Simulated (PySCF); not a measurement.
# Ways to converge the SCF of AsH (triplet)

Aim: find out which solver settings change the answer for AsH (triplet).

Program: PySCF 2.14.0. Level of theory: method and basis as typed in the scripts. These are calculated values, not measurements.

1 further run of the same task is left out (it didn't finish).

## Step 1: Starting geometry

AsH (triplet): 2 atoms, charge 0, spin multiplicity 3.

Bond lengths: As1–H2 1.420 Å.

## Step 2: The base run

The input, input.py:

```python
from pyscf import gto, scf, ci

mol = gto.M(
    atom='As 0 0 0; H 0 0 1.42',
    basis='6-31g',
    charge=0,
    spin=2,
    symmetry=True,
    verbose=4,
)
mf = scf.UHF(mol)
mf.kernel()
ci.CISD(mf, frozen=9).kernel()
mf.dip_moment()
print('orbital energies (hartree):', [e[max(0, n-3):n+3].round(4) for e, n in zip(mf.mo_energy, mol.nelec)])
```

Command:

```sh
$ OMP_NUM_THREADS=1 python input.py
```

Its log is not repeated here.

In short: E(SCF) = -2234.405109 Eh, 9 cycles, E(CISD) − E(SCF) = -0.16390 Eh, ⟨S²⟩ = 2.009, μ = 0.89 D (of the SCF density).

The bond length is a typed value, not an optimised one. The triplet is typed in the script; nothing here shows that it is the ground state.

## Step 3: Cycle limit 200

Edit 1 changes cycle limit: 50 → 200.

Changes to input.py since step 2:

```diff
@@ -11,2 +11,3 @@
 mf = scf.UHF(mol)
+mf.max_cycle = 200
 mf.kernel()
```

Command:

```sh
$ OMP_NUM_THREADS=1 python input.py
```

Log, shortened:

```text
[lines on the frontier levels of each cycle are left out]
PySCF version 2.14.0

[INPUT] verbose = 4
[INPUT] num. atoms = 2
[INPUT] num. electrons = 34
[INPUT] charge = 0
[INPUT] spin (= nelec alpha-beta = 2S) = 2
[INPUT] symmetry True subgroup None
[INPUT] Mole.unit = angstrom
[INPUT] Symbol           X                Y                Z      unit          X                Y                Z       unit  Magmom
[INPUT]  1 As     0.000000000000   0.000000000000   0.000000000000 AA    0.000000000000   0.000000000000   0.000000000000 Bohr   0.0
[INPUT]  2 H      0.000000000000   0.000000000000   1.420000000000 AA    0.000000000000   0.000000000000   2.683411096882 Bohr   0.0

nuclear repulsion = 12.2977802537746
point group symmetry = Coov
symmetry origin: [0.         0.         0.07892386]
symmetry axis x: [1. 0. 0.]
symmetry axis y: [0. 1. 0.]
symmetry axis z: [0. 0. 1.]
num. orbitals of irrep A1 = 13
num. orbitals of irrep E1x = 6
num. orbitals of irrep E1y = 6
num. orbitals of irrep E2x = 2
num. orbitals of irrep E2y = 2
number of shells = 13
number of NR pGTOs = 94
number of NR cGTOs = 29
basis = 6-31g
ecp = {}

******** <class 'pyscf.scf.uhf_symm.SymAdaptedUHF'> ********
method = SymAdaptedUHF
initial guess = minao
damping factor = 0
level_shift factor = 0
DIIS = <class 'pyscf.scf.diis.CDIIS'>
diis_start_cycle = 1
diis_space = 8
diis_damp = 0
SCF conv_tol = 1e-09
SCF conv_tol_grad = None
SCF max_cycles = 200
direct_scf = True
direct_scf_tol = 1e-13
number electrons alpha = 18  beta = 16
Freeze 0 electrons in irreps []
    34 free electrons in irreps A1 E1x E1y E2x E2y
Set gradient conv threshold to 3.16228e-05
init E= -2233.38876289761

cycle= 1 E= -2234.3939002592  delta_E= -1.01  |g|= 0.119  |ddm|= 1.03
cycle= 2 E= -2234.40391378192  delta_E= -0.01  |g|= 0.0374  |ddm|= 0.253
cycle= 3 E= -2234.40481008667  delta_E= -0.000896  |g|= 0.0153  |ddm|= 0.0681
cycle= 4 E= -2234.40506223306  delta_E= -0.000252  |g|= 0.00478  |ddm|= 0.0441
cycle= 5 E= -2234.40510067321  delta_E= -3.84e-05  |g|= 0.0016  |ddm|= 0.0162
cycle= 6 E= -2234.40510724794  delta_E= -6.57e-06  |g|= 0.000643  |ddm|= 0.00764
cycle= 7 E= -2234.40510888264  delta_E= -1.63e-06  |g|= 0.000141  |ddm|= 0.00546
cycle= 8 E= -2234.40510895137  delta_E= -6.87e-08  |g|= 1.98e-05  |ddm|= 0.00125
cycle= 9 E= -2234.40510895219  delta_E= -8.21e-10  |g|= 4.46e-06  |ddm|= 0.000113
Extra cycle  E= -2234.40510895222  delta_E= -3.37e-11  |g|= 2.12e-06  |ddm|= 1.47e-05
converged SCF energy = -2234.40510895222  <S^2> = 2.0089662  2S+1 = 3.0059715

******** <class 'pyscf.ci.ucisd.UCISD'> ********
CISD nocc = (np.int64(9), np.int64(7)), nmo = (20, 20)
frozen orbitals 9
max_cycle = 50
direct = 0
conv_tol = 1e-09
max_cycle = 50
max_space = 12
lindep = 0
nroots = 1
Init t2, MP2 energy = -0.170102989408168
UCISD converged
E(UCISD) = -2234.569005822213  E_corr = -0.163896869988081
Dipole moment(X, Y, Z, Debye):  0.00000,  0.00000,  0.88772
orbital energies (hartree): [array([-0.4609, -0.361 , -0.361 ,  0.1837,  0.2633,  0.3604]), array([-2.0681, -0.7115, -0.4115,  0.0359,  0.0359,  0.2126])]
```

Run time: 1.1 s. Hardware: 1 thread of Intel Xeon Platinum 8375C at 2.90GHz, shared host.

Outcome: E(SCF) = -2234.405109 Eh (no change), 9 cycles, E(CISD) − E(SCF) = -0.16390 Eh, ⟨S²⟩ = 2.009, μ = 0.89 D (of the SCF density).

## Step 4: Point-group symmetry off

Edit 2 changes point-group symmetry: on → off.

Changes to input.py since step 2:

```diff
@@ -7,3 +7,2 @@
     spin=2,
-    symmetry=True,
     verbose=4,
```

Command:

```sh
$ OMP_NUM_THREADS=1 python input.py
```

Log:

```text
[... 7 set-up lines left out, the same as in an earlier log ...]
[INPUT] symmetry False subgroup None
[... 12 set-up lines left out, the same as in an earlier log ...]
******** <class 'pyscf.scf.uhf.UHF'> ********
method = UHF
[... 9 set-up lines left out, the same as in an earlier log ...]
SCF max_cycles = 50
[... 4 set-up lines left out, the same as in an earlier log ...]
init E= -2233.38876289761
[... the frontier-level lines of each cycle are left out ...]

cycle= 1 E= -2234.3939002592  delta_E= -1.01  |g|= 0.119  |ddm|= 1.03
cycle= 2 E= -2234.40391378191  delta_E= -0.01  |g|= 0.0374  |ddm|= 0.253
cycle= 3 E= -2234.40481008667  delta_E= -0.000896  |g|= 0.0153  |ddm|= 0.0681
cycle= 4 E= -2234.40506223306  delta_E= -0.000252  |g|= 0.00478  |ddm|= 0.0441
cycle= 5 E= -2234.40510067321  delta_E= -3.84e-05  |g|= 0.0016  |ddm|= 0.0162
cycle= 6 E= -2234.40510724794  delta_E= -6.57e-06  |g|= 0.000643  |ddm|= 0.00764
cycle= 7 E= -2234.40510888264  delta_E= -1.63e-06  |g|= 0.000141  |ddm|= 0.00546
cycle= 8 E= -2234.40510895137  delta_E= -6.87e-08  |g|= 1.98e-05  |ddm|= 0.00125
cycle= 9 E= -2234.40510895219  delta_E= -8.2e-10  |g|= 4.46e-06  |ddm|= 0.000113
Extra cycle  E= -2234.40510895222  delta_E= -3.37e-11  |g|= 2.12e-06  |ddm|= 1.47e-05
converged SCF energy = -2234.40510895222  <S^2> = 2.0089662  2S+1 = 3.0059715

******** <class 'pyscf.ci.ucisd.UCISD'> ********
CISD nocc = (np.int64(9), np.int64(7)), nmo = (20, 20)
frozen orbitals 9
max_cycle = 50
direct = 0
conv_tol = 1e-09
max_cycle = 50
max_space = 12
lindep = 0
nroots = 1
Init t2, MP2 energy = -0.170102989408168
UCISD converged
E(UCISD) = -2234.569005822209  E_corr = -0.1638968699852093
Dipole moment(X, Y, Z, Debye): -0.00000, -0.00000,  0.88772
orbital energies (hartree): [array([-0.4609, -0.361 , -0.361 ,  0.1837,  0.2633,  0.3604]), array([-2.0681, -0.7115, -0.4115,  0.0359,  0.0359,  0.2126])]
```

Run time: 0.98 s. Hardware: 1 thread of Intel Xeon Platinum 8375C at 2.90GHz, shared host.

This run: E(SCF) = -2234.405109 Eh (no change), 9 cycles, E(CISD) − E(SCF) = -0.16390 Eh, ⟨S²⟩ = 2.009, μ = 0.89 D (of the SCF density).

## Step 5: Convergence threshold 1e-05 hartree

Edit 3 changes convergence threshold: default → 1e-05 hartree.

Changes to input.py since step 2:

```diff
@@ -11,2 +11,3 @@
 mf = scf.UHF(mol)
+mf.conv_tol = 1e-05
 mf.kernel()
```

Command:

```sh
$ OMP_NUM_THREADS=1 python input.py
```

Log, shortened:

```text
[lines on the frontier levels of each cycle are left out]
[... 39 set-up lines left out, the same as in an earlier log ...]
SCF conv_tol = 1e-05
[... 7 set-up lines left out, the same as in an earlier log ...]
Set gradient conv threshold to 0.00316228
init E= -2233.38876289761

cycle= 1 E= -2234.3939002592  delta_E= -1.01  |g|= 0.119  |ddm|= 1.03
cycle= 2 E= -2234.40391378192  delta_E= -0.01  |g|= 0.0374  |ddm|= 0.253
cycle= 3 E= -2234.40481008667  delta_E= -0.000896  |g|= 0.0153  |ddm|= 0.0681
cycle= 4 E= -2234.40506223306  delta_E= -0.000252  |g|= 0.00478  |ddm|= 0.0441
cycle= 5 E= -2234.40510067321  delta_E= -3.84e-05  |g|= 0.0016  |ddm|= 0.0162
cycle= 6 E= -2234.40510724794  delta_E= -6.57e-06  |g|= 0.000643  |ddm|= 0.00764
Extra cycle  E= -2234.40510813525  delta_E= -8.87e-07  |g|= 0.000448  |ddm|= 0.00215
converged SCF energy = -2234.40510813525  <S^2> = 2.0088431  2S+1 = 3.0058896

******** <class 'pyscf.ci.ucisd.UCISD'> ********
CISD nocc = (np.int64(9), np.int64(7)), nmo = (20, 20)
frozen orbitals 9
max_cycle = 50
direct = 0
conv_tol = 1e-09
max_cycle = 50
max_space = 12
lindep = 0
nroots = 1
Init t2, MP2 energy = -0.170104371075833
UCISD converged
E(UCISD) = -2234.569005723578  E_corr = -0.1638975883261325
Dipole moment(X, Y, Z, Debye):  0.00000,  0.00000,  0.88740
orbital energies (hartree): [array([-0.461 , -0.361 , -0.361 ,  0.1836,  0.2633,  0.3603]), array([-2.0681, -0.7113, -0.4115,  0.0359,  0.0359,  0.2127])]
```

Wall time 0.99 s (1 thread of Intel Xeon Platinum 8375C at 2.90GHz, shared host).

This run: E(SCF) = -2234.405108 Eh (no change), 6 cycles, E(CISD) − E(SCF) = -0.16390 Eh, ⟨S²⟩ = 2.009, μ = 0.89 D (of the SCF density).

## Step 6: Comparison

```csv
run,E(SCF) (hartree),from base (eV),cycles,"gap, α spin (eV)",SCF dipole (D),after the SCF
base,-2234.405109,0,9,14.82,0.89,"CISD correlation -4.460 eV, core frozen"
cycle limit 200,-2234.405109,0.0000,9,14.82,0.89,"CISD correlation -4.460 eV, core frozen"
point-group symmetry off,-2234.405109,0.0000,9,14.82,0.89,"CISD correlation -4.460 eV, core frozen"
convergence threshold 1e-05 hartree,-2234.405108,0.0000,6,14.82,0.89,"CISD correlation -4.460 eV, core frozen"
```

Wall time on 1 thread of Intel Xeon Platinum 8375C at 2.90GHz, shared host, start-up included: base 1.2 s; cycle limit 200 1.1 s; point-group symmetry off 0.98 s; convergence threshold 1e-05 hartree 0.99 s.

Distance from each run's final energy (log10 hartree) by cycle:

```csv
run,cycle 1,cycle 2,cycle 3,cycle 5,cycle 8,cycle 12
base,-2.0,-2.9,-3.5,-5.1,-9.1,done
cycle limit 200,-2.0,-2.9,-3.5,-5.1,-9.1,done
point-group symmetry off,-2.0,-2.9,-3.5,-5.1,-9.1,done
convergence threshold 1e-05 hartree,-2.0,-2.9,-3.5,-5.1,done,done
```

What this shows: No change of the SCF energy comes from cycle limit 200 or point-group symmetry off or convergence threshold 1e-05 hartree. With cycle limit 200, point-group symmetry off the path hardly changes: 9 cycles against 9.
